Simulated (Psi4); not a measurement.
# UB86bPBE/3-21G (DKH2, density fitting) run of AlBrF (SMILES [F][Al][Br])

What is the vertical ionisation energy of AlBrF at UB86bPBE/3-21G (DKH2, density fitting)? 

Program for the calculation: Psi4 1.11.

## 1. The structure to begin with

AlBrF: 3 atoms, total charge 0, spin state doublet. As SMILES, `[F][Al][Br]`. Geometry: relaxed at PBE0-D4/def2-TZVP.

Bond lengths: F1–Al2 1.648 Å, Al2–Br3 2.266 Å. Angles: F1–Al2–Br3 118.9°.

## 2. The charge distribution at UB86bPBE/3-21G (DKH2, density fitting)

The input, albrf.json:

```json
{
 "schema_name": "qcschema_input",
 "schema_version": 1,
 "molecule": {
  "schema_name": "qcschema_molecule",
  "schema_version": 2,
  "symbols": ["F", "Al", "Br"],
  "geometry": [-2.11649326, 1.92109558, -0.96470519, -0.83147949, -0.88476977, -0.5457529, 2.92718577, -1.15878006, 1.48570268],
  "molecular_charge": 0,
  "molecular_multiplicity": 2
 },
 "driver": "energy",
 "model": {
  "method": "b86bpbe",
  "basis": "3-21G"
 },
 "keywords": {
  "reference": "uks",
  "scf_type": "mem_df",
  "relativistic": "dkh",
  "dkh_order": 2,
  "scf_properties": ["NO_OCCUPATIONS", "MAYER_INDICES"]
 }
}
```

Launch:

```sh
psi4 --qcschema albrf.json -n 1 --memory 1600MB
```

stdout:

```text
[...]
  Running in cs symmetry.
[...]
  Nuclear repulsion =  193.080917607336971
[...]
  Multiplicity = 2
[...]
  Nalpha       = 29
  Nbeta        = 28
[...]
    Number of basis functions: 45
[...]
   @DF-UKS iter   1: -2926.43073694621307   -1.41480e+00   1.93909e-02 DIIS/ADIIS
[...]
   @DF-UKS iter   9: -2926.63586547645718   -1.68939e-09   1.31066e-07 DIIS
[...]
   @S^2 Observed:                7.519092923E-01
[...]
    Orbital Energies [Eh]
    ---------------------
    Alpha Occupied:
       1Ap  -484.181480     2Ap   -63.158292     3Ap   -55.907447
       1App  -55.904942     4Ap   -55.904687     5Ap   -55.205126
       6Ap   -24.166004     7Ap    -8.604284     8Ap    -6.287176
       2App   -6.277835     9Ap    -6.276755    10Ap    -3.987668
       3App   -2.571472    11Ap    -2.570749    12Ap    -2.568440
      13Ap    -2.329534     4App   -2.326287    14Ap    -2.325554
       5App   -2.318761    15Ap    -2.318701    16Ap    -1.052596
      17Ap    -0.724699    18Ap    -0.406122    19Ap    -0.351768
       6App   -0.338519    20Ap    -0.332657     7App   -0.271361
      21Ap    -0.268830    22Ap    -0.200931
    Alpha Virtual:
[...]
  @DF-UKS Final Energy: -2926.63586547645718
   => Energetics <=
    Nuclear Repulsion Energy =            193.0809176073369713
    One-Electron Energy =               -4456.6056459290703060
    Two-Electron Energy =                1457.5182353816448995
    DFT Exchange-Correlation Energy =    -120.6293725363690896
    Empirical Dispersion Energy =           0.0000000000000000
    VV10 Nonlocal Energy =                  0.0000000000000000
    Total Energy =                      -2926.6358654764571838
[...]
 Multipole Moments:
 ------------------------------------------------------------------------------------
     Multipole            Electronic (a.u.)      Nuclear  (a.u.)        Total (a.u.)
 ------------------------------------------------------------------------------------
 L = 1.  Multiply by 2.5417464519 to convert [e a0] to [Debye]
 Dipole X            :          4.3629889           -4.7789957           -0.4160068
 Dipole Y            :         -1.5487051            1.2081985           -0.3405066
 Dipole Z            :          0.0000000            0.0000000            0.0000000
 Magnitude           :                                                    0.5375932
[...]
```

The result, in JSON:

```text
{
 "driver": "energy",
 "model": {
  "method": "b86bpbe",
  "basis": "3-21G"
 },
 "success": true,
 "return_result": -2926.635865476457,
 "properties": {
  "calcinfo_nbasis": 45,
  "calcinfo_nmo": 45,
  "calcinfo_nalpha": 29,
  "calcinfo_nbeta": 28,
  "calcinfo_natom": 3,
  "nuclear_repulsion_energy": 193.08091760733697,
  "return_energy": -2926.635865476457,
  "scf_one_electron_energy": -4456.60564592907,
  "scf_two_electron_energy": 1457.518235381645,
  "scf_xc_energy": -120.62937253636909,
  "scf_dipole_moment": [-0.4160068499703051, -0.34050661931941484, 0.0],
  "scf_total_energy": -2926.635865476457,
  "scf_iterations": 9
 }
}
```

It took 2.9 s on 1 thread of Intel Xeon Platinum 8375C at 2.90GHz (Ice Lake), shared host; peak memory 0.28 GiB.

## 3. The singlet cation at the same level

The input, calc.py:

```python
import psi4

psi4.set_memory('1600 MB')
psi4.set_num_threads(1)
psi4.set_output_file('output.dat', False)

mol = psi4.geometry("""
1 1
F     -1.120000     1.016600    -0.510500
Al    -0.440000    -0.468200    -0.288800
Br     1.549000    -0.613200     0.786200
""")

options = {'basis': '3-21G', 'reference': 'uks', 'scf_type': 'mem_df', 'relativistic': 'dkh', 'dkh_order': 2}
psi4.set_options(options)

result, w = psi4.energy("b86bpbe", return_wfn=True)
psi4.oeprop(w, "NO_OCCUPATIONS", "MAYER_INDICES", title="B86BPBE")
print(f'total energy {result:.8f} hartree = {result * 27.211386:.5f} eV')
for k, v in sorted(psi4.core.scalar_variables().items()):
    print(f'{k:45s} {v:18.10f}')
```

Launch:

```sh
python calc.py
```

output.dat:

```text
[...]
  Running in cs symmetry.
[...]
  Nuclear repulsion =  193.080917519279069
[...]
  Multiplicity = 1
[...]
  Nalpha       = 28
  Nbeta        = 28
[...]
    Number of basis functions: 45
[...]
   @DF-UKS iter   1: -2926.08972709567570   -1.07379e+00   1.88319e-02 DIIS/ADIIS
[...]
   @DF-UKS iter   9: -2926.31673644420698   -9.48421e-09   4.25380e-07 DIIS
[...]
   @S^2 Observed:               -1.421085472E-14
[...]
    Orbital Energies [Eh]
    ---------------------
    Alpha Occupied:
       1Ap  -484.440659     2Ap   -63.416341     3Ap   -56.166872
       1App  -56.162417     4Ap   -56.162341     5Ap   -55.518446
       6Ap   -24.424997     7Ap    -8.860426     8Ap    -6.547766
       2App   -6.531124     9Ap    -6.530906    10Ap    -4.293387
      11Ap    -2.877237     3App   -2.876428    12Ap    -2.874043
      13Ap    -2.588642    14Ap    -2.583656     4App   -2.583625
       5App   -2.571487    15Ap    -2.571441    16Ap    -1.300910
      17Ap    -0.967682    18Ap    -0.648348    19Ap    -0.594164
       6App   -0.577703    20Ap    -0.572479     7App   -0.499583
      21Ap    -0.498266
    Alpha Virtual:
[...]
  @DF-UKS Final Energy: -2926.31673644420698
   => Energetics <=
    Nuclear Repulsion Energy =            193.0809175192790690
    One-Electron Energy =               -4441.7203362305062910
    Two-Electron Energy =                1442.6201417601773755
    DFT Exchange-Correlation Energy =    -120.2974594931567935
    Empirical Dispersion Energy =           0.0000000000000000
    VV10 Nonlocal Energy =                  0.0000000000000000
    Total Energy =                      -2926.3167364442069811
[...]
 Multipole Moments:
 ------------------------------------------------------------------------------------
     Multipole            Electronic (a.u.)      Nuclear  (a.u.)        Total (a.u.)
 ------------------------------------------------------------------------------------
 L = 1.  Multiply by 2.5417464519 to convert [e a0] to [Debye]
 Dipole X            :          2.7595797           -4.7789957           -2.0194160
 Dipole Y            :         -2.2077112            1.2081985           -0.9995127
 Dipole Z            :          0.0000000            0.0000000            0.0000000
 Magnitude           :                                                    2.2532347
[...]
```

On the terminal:

```text
total energy -2926.31673644 hartree = -79629.13427 eV
CURRENT ENERGY                                  -2926.3167364442
CURRENT REFERENCE ENERGY                        -2926.3167364442
DD SOLVATION ENERGY                                 0.0000000000
DFT FUNCTIONAL TOTAL ENERGY                     -2926.3167364442
DFT TOTAL ENERGY                                -2926.3167364442
DFT VV10 ENERGY                                     0.0000000000
DFT XC ENERGY                                    -120.2974594932
GRID ELECTRONS ALPHA                               28.0000471071
GRID ELECTRONS BETA                                28.0000471071
GRID ELECTRONS TOTAL                               56.0000942142
NUCLEAR REPULSION ENERGY                          193.0809175193
ONE-ELECTRON ENERGY                             -4441.7203362305
PCM POLARIZATION ENERGY                             0.0000000000
PE ENERGY                                           0.0000000000
SCF ITERATION ENERGY                            -2926.3167364442
SCF ITERATIONS                                      9.0000000000
SCF TOTAL ENERGY                                -2926.3167364442
TWO-ELECTRON ENERGY                              1442.6201417602
XC GRID RADIAL POINTS                              75.0000000000
XC GRID SPHERICAL POINTS                          302.0000000000
XC GRID TOTAL POINTS                            64375.0000000000
```

Run time: 2.8 s. Hardware: 1 thread of Intel Xeon Platinum 8375C at 2.90GHz (Ice Lake), shared host; peak memory 0.28 GiB.

## 4. Outcome

Level: UB86bPBE/3-21G (DKH2, density fitting).

| quantity | value |
| --- | --- |
| doublet AlBrF: total energy | -2926.63587 Eh |
| doublet AlBrF: dipole moment | 1.37 D |
| doublet AlBrF: HOMO energy (highest over α and β) | -5.47 eV |
| doublet AlBrF: LUMO energy (lowest over α and β) | -4.23 eV |
| doublet AlBrF: ⟨S²⟩ | 0.752 |
| singlet cation: total energy | -2926.31674 Eh |
| singlet cation: HOMO energy | -13.56 eV |
| singlet cation: LUMO energy | -11.82 eV |
| singlet cation: HOMO–LUMO gap | 1.74 eV |
| vertical ionisation energy (to the singlet cation) | 8.684 eV |

The vertical ionisation energy comes to 8.68 eV (200 kcal/mol). Only the singlet of the ionised species was computed; a triplet could lie lower. The basis (doublet AlBrF) was contracted for non-relativistic atoms, which limits what the relativistic Hamiltonian can do in the core. The basis (singlet cation) was contracted for non-relativistic atoms, which limits what the relativistic Hamiltonian can do in the core.
